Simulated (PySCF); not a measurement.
# C8H6: the cost of one run

The runs use PySCF 2.14.0; levels as typed in each script, gas phase, geometry from GFN2-xTB.

## (1) Where the work starts

SMILES `c1ccc2c(c1)C=C2`, 14 atoms, charge 0, spin multiplicity 1.

Bond lengths: C1–C2 1.367 Å, C1–C6 1.423 Å, C1–H9 1.080 Å, C2–C3 1.423 Å, C2–H10 1.080 Å, C3–C4 1.350 Å, C3–H11 1.080 Å, C4–C5 1.424 Å, C4–C8 1.507 Å, C5–C6 1.350 Å, C5–C7 1.507 Å, C6–H12 1.080 Å, C7–C8 1.342 Å, C7–H13 1.073 Å, C8–H14 1.073 Å. Angles: C2–C1–C6 122.2°, C2–C1–H9 119.5°, C6–C1–H9 118.3°, C1–C2–C3 122.2°, C1–C2–H10 119.5°, C3–C2–H10 118.3°, C2–C3–C4 115.1°, C2–C3–H11 120.5°, C4–C3–H11 124.4°, C3–C4–C5 122.7°, C3–C4–C8 148.9°, C5–C4–C8 88.4°, C4–C5–C6 122.7°, C4–C5–C7 88.4°, C6–C5–C7 148.9°, C1–C6–C5 115.1°, C1–C6–H12 120.5°, C5–C6–H12 124.4° and more.

Coordinates:

```
C     1.82202   -0.68353    0.00000
C     1.82202    0.68353    0.00000
C     0.61749    1.44135    0.00000
C    -0.51882    0.71221    0.00000
C    -0.51882   -0.71221    0.00000
C     0.61749   -1.44135    0.00000
C    -2.02563   -0.67092    0.00000
C    -2.02563    0.67092    0.00000
H     2.76223   -1.21560    0.00000
H     2.76223    1.21560    0.00000
H     0.64929    2.52054    0.00000
H     0.64929   -2.52054    0.00000
H    -2.78191   -1.43221    0.00000
H    -2.78191    1.43221    0.00000
```

## (2) The π active space (def2-svp)

Contents of input.py:

```python
import numpy as np
from pyscf import gto, scf, dft, mcscf, mrpt
from pyscf.mcscf import avas

def solve(mol, dm0=None, hcore=None):
    mf = scf.ROHF(mol) if mol.spin else scf.RHF(mol)
    mf = mf.density_fit(auxbasis='def2-universal-jkfit')
    mf.conv_tol, mf.max_cycle = 1e-8, 80
    if hcore is not None:
        mf.get_hcore = lambda *args: hcore
    mf.kernel(dm0)
    if not mf.converged:
        mf = mf.newton().run(mf.mo_coeff, mf.mo_occ, max_cycle=30)
    assert mf.converged, 'SCF not converged'
    return mf

mol = gto.M(atom='''
C      1.82202    -0.68353     0.00000
C      1.82202     0.68353     0.00000
C      0.61749     1.44135     0.00000
C     -0.51882     0.71221     0.00000
C     -0.51882    -0.71221     0.00000
C      0.61749    -1.44135     0.00000
C     -2.02563    -0.67092     0.00000
C     -2.02563     0.67092     0.00000
H      2.76223    -1.21560     0.00000
H      2.76223     1.21560     0.00000
H      0.64929     2.52054     0.00000
H      0.64929    -2.52054     0.00000
H     -2.78191    -1.43221     0.00000
H     -2.78191     1.43221     0.00000
''', basis='def2-svp', charge=0, spin=0, verbose=4)
mf = solve(mol)
ncas, nel, orbs = avas.avas(mf, ['C 2pz'], threshold=0.5, openshell_option=3)
print('active space', nel, ncas)
assert 2 <= ncas <= 10, 'active space too large or empty'
mc = mcscf.CASSCF(mf, ncas, nel)
mc.natorb, mc.max_cycle_macro = True, 60
mc.fix_spin_(ss=mol.spin / 2 * (mol.spin / 2 + 1))
mc.kernel(orbs)
occ = mc.mo_occ[mc.ncore:mc.ncore + ncas]
print('natural occupations', occ.round(4))
e2 = mrpt.NEVPT(mc).kernel()
out = dict(c=mc.mo_coeff[:, mc.ncore:mc.ncore + ncas], occ=occ, e=mc.e_tot, e2=e2, ehf=mf.e_tot, ok=mc.converged, nel=nel, w0=abs(mc.ci).max() ** 2, dm=mc.make_rdm1())
# the other spin state at the same geometry
other = mol.copy().set(spin=2).build()
mo = scf.ROHF(other).density_fit(auxbasis='def2-universal-jkfit').run()
na = (nel + other.spin) // 2
m2 = mcscf.CASSCF(mo, ncas, (na, nel - na))
m2.natorb = True
m2.fix_spin_(ss=other.spin / 2 * (other.spin / 2 + 1))
m2.kernel(mc.mo_coeff)
e2o = mrpt.NEVPT(m2).kernel()
print('other state above this one / eV: CASSCF', (m2.e_tot - mc.e_tot) * 27.211386, 'NEVPT2', (m2.e_tot + e2o - mc.e_tot - e2) * 27.211386)
np.savez('result.npz', eo=m2.e_tot, e2o=e2o, oko=m2.converged, occo=m2.mo_occ[mc.ncore:mc.ncore + ncas], co=m2.mo_coeff[:, mc.ncore:mc.ncore + ncas], **out)
```

Started as:

```
$ OMP_NUM_THREADS=1 python input.py
```

What time and memory should one allow on 1 thread of Arm Neoverse V1, shared host?

About 2.1 min, with a peak of 0.44 GiB.
